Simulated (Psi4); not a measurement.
**UM06-2X/def2-TZVP (core potential, ints tolerance 1e-10, sweep point 5) run of BaF (SMILES [F][Ba])**

What is the vertical ionisation energy of BaF at UM06-2X/def2-TZVP (core potential, ints tolerance 1e-10, sweep point 5)? Input form: a Python script.

Program for the calculation: Psi4 1.11.

4 further runs of the same task are left out: 4 set aside as unsound or not needed.

## 1. Starting point

BaF has 2 atoms, charge 0, and is taken as a doublet. SMILES: `[F][Ba]`. The coordinates come from a PBE0-D4/def2-TZVP relaxation.

Bond lengths: F1–Ba2 2.149 Å.

## 2. The energy at UM06-2X/def2-TZVP (core potential, ints tolerance 1e-10, sweep point 5)

calc.py reads:

```python
import psi4

psi4.set_memory(1600000000)
psi4.set_num_threads(1)
psi4.set_output_file('baf.out', False)

mol = psi4.geometry("""
0 2
F      0.000000     0.000000    -0.084190
Ba     0.000000     0.000000     2.064510
symmetry c1
""")

options = {'basis': 'def2-TZVP', 'reference': 'uks', 'puream': True, 'scf_type': 'direct', 'dft_radial_points': 99, 'dft_spherical_points': 590, 'ints_tolerance': 1e-10, 'maxiter': 100}
psi4.set_options(options)

energy_value, wavefunction = psi4.energy("m06-2x", return_wfn=True)
print(f'm06-2x energy: {energy_value:.10f} Eh')
```

Command:

```bash
python calc.py
```

baf.out (excerpt; [...] marks lines left out):

```text
[...]
    !!!  WARNING: ECP capability is in beta. Please check occupations closely.  !!!
[...]
  Running in c1 symmetry.
[...]
  Nuclear repulsion =   22.165006264392428
[...]
  Multiplicity = 2
[...]
  Nalpha       = 10
  Nbeta        = 9
[...]
    Number of basis functions: 71
[...]
   @DF-UKS iter   1:  -125.19716993183320   -2.64840e-01   8.10247e-03 DIIS/ADIIS
[...]
   @UKS iter  12:  -125.33025280712667   -7.00953e-09   3.61438e-07 DIIS
[...]
   @S^2 Observed:                7.502700156E-01
[...]
    Orbital Energies [Eh]
    ---------------------
    Alpha Occupied:
       1A    -25.139285     2A     -1.397327     3A     -1.206179
       4A     -0.769393     5A     -0.769393     6A     -0.763362
       7A     -0.428620     8A     -0.428620     9A     -0.416222
      10A     -0.148644
    Alpha Virtual:
      11A     -0.014742    12A     -0.014742    13A     -0.002673
      14A      0.001955    15A      0.001956    16A      0.030555
      17A      0.030555    18A      0.034781    19A      0.060270
      20A      0.060270    21A      0.070140    22A      0.112734
      23A      0.130644    24A      0.130644    25A      0.131382
[...]
  @UKS Final Energy:  -125.33025280712667
   => Energetics <=
    Nuclear Repulsion Energy =             22.1650062643924279
    One-Electron Energy =                -226.5715858027014917
    Two-Electron Energy =                  85.9209535603499290
    DFT Exchange-Correlation Energy =      -6.8446268291675292
    Empirical Dispersion Energy =           0.0000000000000000
    VV10 Nonlocal Energy =                  0.0000000000000000
    Total Energy =                       -125.3302528071266693
[...]
 Multipole Moments:
 ------------------------------------------------------------------------------------
     Multipole            Electronic (a.u.)      Nuclear  (a.u.)        Total (a.u.)
 ------------------------------------------------------------------------------------
 L = 1.  Multiply by 2.5417464519 to convert [e a0] to [Debye]
 Dipole X            :         -0.0000000            0.0000000           -0.0000000
 Dipole Y            :         -0.0000000            0.0000000           -0.0000000
 Dipole Z            :         28.4158335          -27.2026835            1.2131500
 Magnitude           :                                                    1.2131500
[...]
```

Standard output:

```text
m06-2x energy: -125.3302528071 Eh
```

It took 18 s on 1 thread of Intel Xeon at 2.70GHz, shared host; peak memory 0.7 GiB.

## 3. The singlet cation at the same level

run.py reads:

```python
import psi4

psi4.set_memory(1600000000)
psi4.set_num_threads(1)
psi4.set_output_file('output.dat', False)

m = psi4.geometry("""
1 1
F      0.000000     0.000000    -0.084190
Ba     0.000000     0.000000     2.064510
symmetry c1
""")

options = {'basis': 'def2-TZVP', 'puream': True, 'scf_type': 'direct', 'dft_radial_points': 99, 'dft_spherical_points': 590, 'ints_tolerance': 1e-10, 'maxiter': 60}
psi4.set_options(options)

e, wfn = psi4.energy("M06-2X", molecule=m, return_wfn=True)
print('E =', round(e, 9))
```

Command:

```bash
python run.py
```

output.dat (excerpt; [...] marks lines left out):

```text
[...]
    !!!  WARNING: ECP capability is in beta. Please check occupations closely.  !!!
[...]
  Running in c1 symmetry.
[...]
  Nuclear repulsion =   22.165006264392428
[...]
  Multiplicity = 1
[...]
  Nalpha       = 9
  Nbeta        = 9
[...]
    Number of basis functions: 71
[...]
   @DF-RKS iter   1:  -125.02437754712120   -9.20475e-02   8.05149e-03 ADIIS/DIIS
[...]
   @RKS iter  12:  -125.15313947864568   -1.19358e-08   3.64386e-07 DIIS
[...]
    Orbital Energies [Eh]
    ---------------------
    Doubly Occupied:
       1A    -25.309902     2A     -1.607167     3A     -1.376718
       4A     -0.982051     5A     -0.982051     6A     -0.969376
       7A     -0.595678     8A     -0.595678     9A     -0.587094
[...]
  @RKS Final Energy:  -125.15313947864568
   => Energetics <=
    Nuclear Repulsion Energy =             22.1650062643924279
    One-Electron Energy =                -223.0358310267924367
    Two-Electron Energy =                  82.4916629326763911
    DFT Exchange-Correlation Energy =      -6.7739776489220604
    Empirical Dispersion Energy =           0.0000000000000000
    VV10 Nonlocal Energy =                  0.0000000000000000
    Total Energy =                       -125.1531394786456843
[...]
 Multipole Moments:
 ------------------------------------------------------------------------------------
     Multipole            Electronic (a.u.)      Nuclear  (a.u.)        Total (a.u.)
 ------------------------------------------------------------------------------------
 L = 1.  Multiply by 2.5417464519 to convert [e a0] to [Debye]
 Dipole X            :         -0.0000000            0.0000000           -0.0000000
 Dipole Y            :         -0.0000000            0.0000000           -0.0000000
 Dipole Z            :         29.9890058          -27.2026835            2.7863223
 Magnitude           :                                                    2.7863223
[...]
```

Standard output:

```text
E = -125.153139479
```

Wall time 13 s (1 thread of Intel Xeon at 2.70GHz, shared host); peak memory 0.7 GiB.

## 4. Outcome

Level: UM06-2X/def2-TZVP (core potential, ints tolerance 1e-10, sweep point 5).

| quantity | value |
| --- | --- |
| doublet BaF: total energy | -125.33025 Eh |
| doublet BaF: dipole moment | 3.08 D |
| doublet BaF: HOMO energy (highest over α and β) | -4.04 eV |
| doublet BaF: LUMO energy (lowest over α and β) | -1.81 eV |
| doublet BaF: ⟨S²⟩ | 0.750 |
| singlet cation: total energy | -125.15314 Eh |
| singlet cation: HOMO energy | -15.98 eV |
| singlet cation: LUMO energy | -5.94 eV |
| singlet cation: HOMO–LUMO gap | 10.04 eV |
| vertical ionisation energy (to the singlet cation) | 4.819 eV |

The vertical ionisation energy comes to 4.82 eV (465 kJ/mol). 
